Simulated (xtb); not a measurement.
# GaSi3H9 (SMILES [SiH3][SiH2][SiH2][GaH2]) at GFN1-xTB

Aim: the electronic atomisation energy of GaSi3H9 at GFN1-xTB, from 4 runs. 

The calculation is run with xtb 6.7.1.

5 further runs of the same task are left out: 5 set aside as unsound or not needed.

### 1 The molecule

GaSi3H9 has 13 atoms, charge 0, and is taken as a singlet. As SMILES, `[SiH3][SiH2][SiH2][GaH2]`. Geometry: a GFN2-xTB relaxation, a rough one for these elements and not checked as a minimum. This is one conformer, not always the lowest.

Bond lengths: Si1–Si2 2.323 Å, Si2–Si3 2.346 Å, Si3–Ga4 2.404 Å, Si1–H5 1.467 Å, Si1–H6 1.465 Å, Si1–H7 1.463 Å, Si2–H8 1.476 Å, Si2–H9 1.470 Å, Si3–H10 1.481 Å, Si3–H11 1.479 Å, Ga4–H12 1.625 Å, Ga4–H13 1.617 Å. Some angles: Si1–Si2–Si3 111.4°, Si2–Si3–Ga4 108.3°, Si1–Si2–H8 109.8°, Si1–Si2–H9 112.5°, Si3–Si2–H8 107.6°, Si3–Si2–H9 111.9°, Si2–Si1–H5 109.7°, Si2–Si1–H6 111.5°, Si2–Si1–H7 113.7°, Si2–Si3–H10 110.9°.

### 2 Energy and forces at GFN1-xTB

struc.tmol reads:

```
$coord
     -3.749292220303     -0.285027391377      1.710523396228  si
     -0.118429136230     -2.675436452723      1.096702556427  si
      3.324406198442     -0.126006937990     -0.040836981553  si
      1.887496247799      2.950769549081     -3.057746944996  ga
     -4.098853758836      1.452178937730     -0.422051432674  h
     -3.584300232361      1.240340639159      4.015913679226  h
     -6.052736085393     -1.796808291078      1.929618243117  h
     -0.530087075219     -4.504899211234     -0.967124036061  h
      0.468746565213     -4.297709638930      3.274177278049  h
      4.398261966021      1.159573744593      2.202116750288  h
      5.488709528976     -1.546060531601     -1.095039597437  h
      3.365318769040      4.022074186392     -5.527146558350  h
     -0.799202972627      4.407011397979     -3.119144146785  h
$end
```

Started as:

```
xtb struc.tmol --grad --gfn 1 --json -P 1 | tee xtb.out
```

Output:

```text
* xtb version 6.7.1
[...]
          :  # basis functions                  58          :
[...]
          :  # electrons                        24          :
[...]
          :  Hamiltonian                  GFN1-xTB          :
[...]
          :  net charge                          0          :
          :  unpaired electrons                  0          :
[...]
   *** convergence criteria satisfied after 10 iterations ***
[...]
         ::                     SUMMARY                     ::
         :::::::::::::::::::::::::::::::::::::::::::::::::::::
         :: total energy             -11.691909515466 Eh    ::
         :: gradient norm              0.024313484070 Eh/a0 ::
         :: HOMO-LUMO gap              3.045546138235 eV    ::
         ::.................................................::
         :: SCC energy               -11.779050853571 Eh    ::
         :: -> electrostatic           0.018194320444 Eh    ::
         :: repulsion energy           0.092486672025 Eh    ::
         :: dispersion energy         -0.005345333919 Eh    ::
         :: halogen bond corr.         0.000000000000 Eh    ::
         :: add. restraining           0.000000000000 Eh    ::
         :: total charge               0.000000000000 e     ::
         :::::::::::::::::::::::::::::::::::::::::::::::::::::
[...]
        12        2.0000           -0.4053911             -11.0313 (HOMO)
        13                         -0.2934693              -7.9857 (LUMO)
[...]
     #   Z sym  total        # sym  WBO       # sym  WBO       # sym  WBO
 ---------------------------------------------------------------------------
     1  14      3.966 --     2      1.027     7      0.908     6      0.906
                             5      0.897     3      0.108
     2  14      4.117 --     1      1.027     3      1.017     9      0.883
                             8      0.875
     3  14      4.011 --     2      1.017     4      0.894    10      0.871
                            11      0.868     1      0.108
     4  31      2.808 --     3      0.894    13      0.852    12      0.848
     5   1      0.993 --     1      0.897
     6   1      0.990 --     1      0.906
     7   1      0.987 --     1      0.908
     8   1      0.990 --     2      0.875
     9   1      0.988 --     2      0.883
    10   1      0.990 --     3      0.871
[...]
          | TOTAL ENERGY              -11.691909515466 Eh   |
          | GRADIENT NORM               0.024313484070 Eh/α |
          | HOMO-LUMO GAP               3.045546138235 eV   |
           -------------------------------------------------
[...]
```

Standard error:

```text
normal termination of xtb
```

It took 0.046 s on 1 thread of Arm Neoverse N1, shared host.

### 3 The Ga atom: a single-point energy at GFN1-xTB

in.coord reads:

```
$coord angs
     0.0000000     0.0000000     0.0000000  Ga
$end
```

Run the same way, it converges to -1.15596 Eh (log not shown).

### 4 The H atom: a single-point energy at GFN1-xTB

xtb.inp reads:

```
$chrg 0
$spin 1
$end
```

coord reads:

```
$coord angs
     0.0000000     0.0000000     0.0000000  H
$end
```

Run the same way, it converges to -0.40143 Eh (log not shown).

### 5 The Si atom: the energy at GFN1-xTB

coord reads:

```
$coord angs
     0.0000000     0.0000000     0.0000000  Si
$end
```

Run the same way, it converges to -1.62345 Eh (log not shown).

### 6 Results

Level: GFN1-xTB.

| quantity | value |
| --- | --- |
| molecule: total energy | -11.69191 Eh |
| molecule: dipole moment | 1.29 D |
| molecule: HOMO energy | -11.03 eV |
| molecule: LUMO energy | -7.99 eV |
| molecule: HOMO–LUMO gap | 3.05 eV |
| molecule: dispersion energy | -14.03 kJ/mol |
| molecule: largest force on an atom | 0.974 eV/Å |
| Ga atom: total energy | -1.15596 Eh |
| Ga atom: dipole moment | 0.00 D |
| Ga atom: HOMO energy (partly filled) | -4.86 eV |
| Ga atom: LUMO energy | -4.86 eV |
| H atom: total energy | -0.40143 Eh |
| H atom: dipole moment | 0.00 D |
| H atom: HOMO energy (partly filled) | -10.92 eV |
| Si atom: total energy | -1.62345 Eh |
| Si atom: dipole moment | 0.00 D |
| Si atom: HOMO energy (partly filled) | -7.56 eV |
| Si atom: LUMO energy | -7.56 eV |
| electronic atomisation energy | 55.858 eV |

What this shows: The method runs without spin polarisation, so open shells lack the exchange term that lowers high spin: such energies come out too high. The largest force (molecule) is 0.97 eV/Å: the shape isn't a stationary point for this species at this level. Taking the molecule apart into free atoms costs 55.86 eV (1288 kcal/mol), before zero-point energy and without spin-orbit coupling. Tight-binding and semi-empirical models aren't fitted to free atoms, so this value can be far from the true one.
